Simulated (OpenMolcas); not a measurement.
# A workflow on CH6ClNSi (SMILES C[SiH](N)Cl)

Wanted: the energy (HF/ANO-RCC-MB), then the energy (CASSCF(2,2)/ANO-RCC-VDZP), then the energy along one coordinate (CASPT2(2,2)/ANO-RCC-VDZP), then the energy along one coordinate (SC-NEVPT2(2,2)/ANO-RCC-VDZP), then an energy scan (MC-PDFT[tPBE](2,2)/ANO-RCC-VDZP) of CH6ClNSi. 

Program for the calculation: OpenMolcas 26.06.

### Step 1. The molecule

CH6ClNSi has 10 atoms, charge 0, and is taken as a singlet. SMILES: `C[SiH](N)Cl`. The shape is that of a PBE0-D4/def2-TZVP optimisation. This is one conformer, not always the lowest.

Bond lengths: C1–Si2 1.853 Å, Si2–N3 1.706 Å, Si2–Cl4 2.081 Å, C1–H5 1.092 Å, C1–H6 1.092 Å, C1–H7 1.093 Å, Si2–H8 1.480 Å, N3–H9 1.008 Å, N3–H10 1.008 Å. Some angles: C1–Si2–N3 110.0°, C1–Si2–Cl4 106.9°, N3–Si2–Cl4 113.8°, C1–Si2–H8 113.9°, N3–Si2–H8 107.4°, Cl4–Si2–H8 105.0°, Si2–C1–H5 110.6°, Si2–C1–H6 110.4°, Si2–C1–H7 110.6°, Si2–N3–H9 120.0°.

### Step 2. The energy at HF/ANO-RCC-MB (DKH2) (run 1)

File coord.xyz:

```xyz
10

C     -0.924300     0.960300    -0.429600
Si    -0.055600    -0.637600    -0.073400
N      1.200800    -0.379200     1.050800
Cl     0.594900    -1.392500    -1.900800
H     -1.720000     0.809500    -1.161600
H     -1.359500     1.369700     0.485000
H     -0.226900     1.694300    -0.841400
H     -0.936500    -1.689500     0.482600
H      1.847500     0.382600     0.917600
H      1.662700    -1.168700     1.473800
```

File step1.input:

```
>>> EXPORT MOLCAS_PRINT=2

&GATEWAY
  Coord=coord.xyz
  Basis=ANO-RCC-MB
  Group=NoSym

&SEWARD

&SCF
  PrOrbitals=0

&LOCALISATION
  Occupied
  Freeze
  Pipek-Mezey

&LOCALISATION
  FileOrb=$Project.LocOrb
  Virtual
  Pipek-Mezey
```

Command:

```bash
$ export MOLCAS_MEM=1860
$ pymolcas step1.input > step1.log
```

Output:

```text
--- Start Module: gateway ---
[...]
--- Stop Module: gateway /rc=_RC_ALL_IS_WELL_ ---
[...]
      Basis functions           34
[...]
       Convergence after  10 Iterations
[...]
::    Total SCF energy                               -846.1514343442
[...]
      Total spin, S                                     0.0000000000
[...]
      Total electronic charge=   50.000000
      Total            charge=   -0.000000
[...]
      Dipole Moment (debye):
      Origin of the operator (angstrom)=    0.2551   -0.6201   -0.6063
                   X=  1.6849E-01               Y=  1.4364E+00               Z=  2.3357E+00           Total=  2.7472E+00
      Quadrupole Moment (debye*angstrom):
[...]
--- Start Module: localisation ---
[...]
--- Stop Module: localisation /rc=_RC_ALL_IS_WELL_ ---
--- Start Module: localisation ---
[...]
--- Stop Module: localisation /rc=_RC_ALL_IS_WELL_ ---
[...]
```

Run time: 7.5 s. Hardware: 1 thread of AMD EPYC 7R43 (Zen 3), shared host; peak memory 0.38 GiB.

### Step 3. The energy at CASSCF(2,2)/ANO-RCC-VDZP (DKH2, RICD fitting) (run 2)

coord.xyz is that of step 2.

File step2.input:

```
* CH6ClNSi CASSCF
&GATEWAY
Coord = coord.xyz
Basis = ANO-RCC-MB
Group = NoSym
&SEWARD
&RASSCF
FileOrb = $CurrDir/step1.LocOrb
Alter = 2
1 13 25
1 26 34
Spin = 1
Nactel = 2 0 0
Inactive = 24
Ras2 = 2
OrbListing = Nothing
>>> COPY $Project.RunFile RUNFIL1
>>> COPY $Project.RasOrb INPORB
&GATEWAY
Coord = coord.xyz
Basis = ANO-RCC-VDZP
Group = NoSym
RICD
&SEWARD
>>> COPY $Project.RunFile RUNFIL2
&EXPBAS
&RASSCF
FileOrb = $Project.ExpOrb
Spin = 1
Nactel = 2 0 0
Inactive = 24
Ras2 = 2
OrbListing = Nothing
```

Command:

```bash
$ export MOLCAS_MEM=1860
$ pymolcas step2.input > step2.log
```

Output:

```text
--- Start Module: gateway ---
[...]
--- Stop Module: gateway /rc=_RC_ALL_IS_WELL_ ---
[...]
      Basis functions           34
[...]
      Number of active orbitals                  2
[...]
      Spin quantum number                      0.0
[...]
      Active orbitals                            2
[...]
      Number of CSFs                             3
[...]
      Number of root(s) required                 1
[...]
      Convergence after 11 iterations
[...]
      printout of CI-coefficients larger than  0.05 for root  1
      energy=    -846.167343
      conf/sym  11     Coeff  Weight
             1  20   0.99546 0.99094
             3  02  -0.09519 0.00906
      Natural orbitals and occupation numbers for root  1
      sym 1:   1.981876   0.018124
      ************************************************************************************************************************
      *                                                    Final results                                                     *
[...]
::    RASSCF root number  1 Total energy:   -846.16734331
[...]
      Basis functions           94
[...]
--- Start Module: expbas ---
[...]
--- Stop Module: expbas /rc=_RC_ALL_IS_WELL_ ---
--- Start Module: rasscf ---
[...]
      Convergence after 15 iterations
[...]
      Natural orbitals and occupation numbers for root  1
      sym 1:   1.983380   0.016620
      ************************************************************************************************************************
      *                                                    Final results                                                     *
[...]
::    RASSCF root number  1 Total energy:   -846.48343752
[...]
      Total electronic charge=   50.000000
      Total            charge=   -0.000000
[...]
      Dipole Moment (debye):
      Origin of the operator (angstrom)=    0.2551   -0.6201   -0.6063
                   X=  3.1828E-01               Y=  1.2031E+00               Z=  1.6740E+00           Total=  2.0859E+00
      Quadrupole Moment (debye*angstrom):
[...]
--- Stop Module: rasscf /rc=_RC_ALL_IS_WELL_ ---
[...]
```

Run time: 24 s. Hardware: 1 thread of AMD EPYC 7R43 (Zen 3), shared host; peak memory 0.38 GiB.

### Step 4. An energy scan at CASPT2(2,2)/ANO-RCC-VDZP (DKH2, RICD fitting, ipea shift 0.25 Eh, pt2 variant SS) (run 3)

File step3.inp:

```
>>> COPY $CurrDir/step2.RasOrb $Project.RasOrb
>>> ForEach K in (1, 2, 3, 4, 5, 6, 7, 8, 9)

&GATEWAY
 Coord=$CurrDir/point$K.xyz
 Basis=ANO-RCC-VDZP
 Group=NoSym
 RICD

&SEWARD

&RASSCF
 FileOrb=$Project.RasOrb
 Spin=1
 Nactel=2 0 0
 Inactive=24
 Ras2=2
 OrbListing=Nothing

&CASPT2
 Imaginary=0.2
 Frozen=12
>>> EndDo
```

Command:

```bash
$ export MOLCAS_MEM=1860
$ pymolcas step3.inp > step3.log
```

Output:

```text
[...]
      Basis functions           94
[...]
      Number of active orbitals                  2
[...]
      Spin quantum number                      0.0
[...]
      Active orbitals                            2
[...]
      Number of CSFs                             3
[...]
      Number of root(s) required                 1
[...]
      Convergence after 11 iterations
[...]
      Natural orbitals and occupation numbers for root  1
      sym 1:   1.988525   0.011475
      ************************************************************************************************************************
      *                                                    Final results                                                     *
[...]
::    RASSCF root number  1 Total energy:   -846.47148281
[...]
::    CASPT2 Root  1     Total energy:   -847.02651882
[...]
      Convergence after 12 iterations
[...]
      Natural orbitals and occupation numbers for root  1
      sym 1:   1.983387   0.016613
      ************************************************************************************************************************
      *                                                    Final results                                                     *
[...]
      Convergence after 15 iterations
[...]
      Natural orbitals and occupation numbers for root  1
      sym 1:   1.838330   0.161670
      ************************************************************************************************************************
      *                                                    Final results                                                     *
[...]
      Convergence after 16 iterations
[...]
      Natural orbitals and occupation numbers for root  1
      sym 1:   1.663834   0.336166
      ************************************************************************************************************************
      *                                                    Final results                                                     *
[...]
      Convergence after 18 iterations
[...]
      Natural orbitals and occupation numbers for root  1
      sym 1:   1.351594   0.648406
      ************************************************************************************************************************
      *                                                    Final results                                                     *
[...]
::    RASSCF root number  1 Total energy:   -846.31967514
[...]
::    CASPT2 Root  1     Total energy:   -846.85692255
[...]
      Convergence after 12 iterations
[...]
::    RASSCF root number  1 Total energy:   -846.31732729
[...]
::    CASPT2 Root  1     Total energy:   -846.85178185
[...]
```

It took 2.5 min on 1 thread of AMD EPYC 7R43 (Zen 3), shared host; peak memory 0.083 GiB.

The scan, from its lowest point:

```
H9–N3 (Å)  energy (kJ/mol)
    0.907             31.1
    1.008              0.0
    1.109             16.5
    1.260             82.1
    1.462            191.6
    1.714            315.1
    2.016            417.2
    2.419            476.4
    3.024            489.9
```

### Step 5. The energy along one coordinate at SC-NEVPT2(2,2)/ANO-RCC-VDZP (DKH2, RICD fitting, pt2 variant SC-NEVPT2) (run 4)

File step4.input:

```
* CH6ClNSi NEVPT2
>>> COPY $CurrDir/step2.RasOrb $Project.RasOrb
>>> ForEach K in (1, 2, 3, 4, 5, 6, 7, 8, 9)
&GATEWAY
Coord=$CurrDir/point$K.xyz
Basis=ANO-RCC-VDZP
Group=NoSym
RICD
&SEWARD
&RASSCF
FileOrb=$Project.RasOrb
Spin=1
Nactel=2 0 0
Inactive=24
Ras2=2
OrbListing=Nothing
&CASPT2
SC-NEVPT2
Frozen=12
>>> EndDo
```

Command:

```bash
$ export MOLCAS_MEM=1860
$ pymolcas step4.input > step4.log
```

Output:

```text
[...]
      Basis functions           94
[...]
      Number of active orbitals                  2
[...]
      Spin quantum number                      0.0
[...]
      Active orbitals                            2
[...]
      Number of CSFs                             3
[...]
      Number of root(s) required                 1
[...]
      Convergence after 11 iterations
[...]
      printout of CI-coefficients larger than  0.05 for root  1
      energy=    -846.471483
      conf/sym  11     Coeff  Weight
             1  20   0.99713 0.99426
             3  02  -0.07575 0.00574
      Natural orbitals and occupation numbers for root  1
      sym 1:   1.988525   0.011475
      ************************************************************************************************************************
      *                                                    Final results                                                     *
[...]
::    RASSCF root number  1 Total energy:   -846.47148281
[...]
      E2 (Variational):          -0.5531279538
[...]
::    SC-NEVPT2 Root  1     Total energy:   -847.02455169
[...]
      Convergence after 12 iterations
[...]
      Natural orbitals and occupation numbers for root  1
      sym 1:   1.983387   0.016613
      ************************************************************************************************************************
      *                                                    Final results                                                     *
[...]
      Convergence after 15 iterations
[...]
      Natural orbitals and occupation numbers for root  1
      sym 1:   1.838330   0.161670
      ************************************************************************************************************************
      *                                                    Final results                                                     *
[...]
      Convergence after 16 iterations
[...]
      Natural orbitals and occupation numbers for root  1
      sym 1:   1.663834   0.336166
      ************************************************************************************************************************
      *                                                    Final results                                                     *
[...]
      Convergence after 18 iterations
[...]
::    RASSCF root number  1 Total energy:   -846.31967514
[...]
::    SC-NEVPT2 Root  1     Total energy:   -846.85359310
[...]
      Convergence after 12 iterations
[...]
::    RASSCF root number  1 Total energy:   -846.31732729
[...]
      E2 (Variational):          -0.5314196235
[...]
      Reference weight:           0.83319
[...]
::    SC-NEVPT2 Root  1     Total energy:   -846.84874692
[...]
```

Wall time 2.3 min (1 thread of AMD EPYC 7R43 (Zen 3), shared host); peak memory 0.083 GiB.

The scan, from its lowest point:

```
H9–N3 (Å)  energy (kJ/mol)
    0.907             32.8
    1.008              0.0
    1.109             15.0
    1.260             79.1
    1.462            188.7
    1.714            315.1
    2.016            421.3
    2.419            481.6
    3.024            494.4
```

### Step 6. An energy scan at MC-PDFT[tPBE](2,2)/ANO-RCC-VDZP (DKH2, RICD fitting) (run 5)

File step5.input:

```
* CH6ClNSi MC-PDFT
>>> COPY $CurrDir/step2.RasOrb $Project.RasOrb
>>> ForEach K in (1, 2, 3, 4, 5, 6, 7, 8, 9)
&GATEWAY
Coord=$CurrDir/point$K.xyz
Basis=ANO-RCC-VDZP
Group=NoSym
RICD
&SEWARD
&RASSCF
FileOrb=$Project.RasOrb
Spin=1
Nactel=2 0 0
Inactive=24
Ras2=2
OrbListing=Nothing
&MCPDFT
KSDFT=T:PBE
>>> EndDo
```

Command:

```bash
$ export MOLCAS_MEM=1860
$ pymolcas step5.input > step5.log
```

Output:

```text
--- Start Module: gateway ---
[...]
      Basis functions           94
[...]
      Number of active orbitals                  2
[...]
      Spin quantum number                      0.0
[...]
      Active orbitals                            2
[...]
      Number of CSFs                             3
[...]
      Number of root(s) required                 1
[...]
      Convergence after 11 iterations
[...]
      printout of CI-coefficients larger than  0.05 for root  1
      energy=    -846.471483
      conf/sym  11     Coeff  Weight
             1  20   0.99713 0.99426
             3  02  -0.07575 0.00574
      Natural orbitals and occupation numbers for root  1
      sym 1:   1.988525   0.011475
      ************************************************************************************************************************
      *                                                    Final results                                                     *
[...]
::    RASSCF root number  1 Total energy:   -846.47148281
[...]
::    MCPDFT root number  1 Total energy:   -847.88864478
[...]
      Convergence after 12 iterations
[...]
      Natural orbitals and occupation numbers for root  1
      sym 1:   1.983387   0.016613
      ************************************************************************************************************************
      *                                                    Final results                                                     *
[...]
      Convergence after 15 iterations
[...]
      Natural orbitals and occupation numbers for root  1
      sym 1:   1.838330   0.161670
      ************************************************************************************************************************
      *                                                    Final results                                                     *
[...]
      Convergence after 16 iterations
[...]
      Natural orbitals and occupation numbers for root  1
      sym 1:   1.663834   0.336166
      ************************************************************************************************************************
      *                                                    Final results                                                     *
[...]
      Convergence after 18 iterations
[...]
::    RASSCF root number  1 Total energy:   -846.31967514
[...]
::    MCPDFT root number  1 Total energy:   -847.70975448
[...]
      Convergence after 12 iterations
[...]
::    RASSCF root number  1 Total energy:   -846.31732729
[...]
      Total electronic charge=   50.000000
      Total            charge=   -0.000000
[...]
::    MCPDFT root number  1 Total energy:   -847.70423210
[...]
```

It took 2.5 min on 1 thread of AMD EPYC 7R43 (Zen 3), shared host; peak memory 0.083 GiB.

The scan, from its lowest point:

```
H9–N3 (Å)  energy (kJ/mol)
    0.907             31.7
    1.008              0.0
    1.109             15.7
    1.260             80.5
    1.462            190.6
    1.714            319.0
    2.016            431.9
    2.419            501.4
    3.024            515.9
```

### Step 7. Results

| quantity | value |
| --- | --- |
| run 1, HF/ANO-RCC-MB: total energy | -846.15143 Eh |
| run 1, HF/ANO-RCC-MB: dipole moment | 2.75 D |
| run 1, HF/ANO-RCC-MB: HOMO energy | -11.76 eV |
| run 1, HF/ANO-RCC-MB: LUMO energy | 5.34 eV |
| run 1, HF/ANO-RCC-MB: HOMO–LUMO gap | 17.10 eV |
| run 2, CASSCF(2,2)/ANO-RCC-VDZP: total energy | -846.48344 Eh |
| run 2, CASSCF(2,2)/ANO-RCC-VDZP: dipole moment (CASSCF density) | 2.09 D |
| run 3, CASPT2(2,2)/ANO-RCC-VDZP: lowest energy of the scan | -847.03836 Eh |
| run 4, SC-NEVPT2(2,2)/ANO-RCC-VDZP: lowest energy of the scan | -847.03704 Eh |
| run 5, MC-PDFT[tPBE](2,2)/ANO-RCC-VDZP: lowest energy of the scan | -847.90071 Eh |
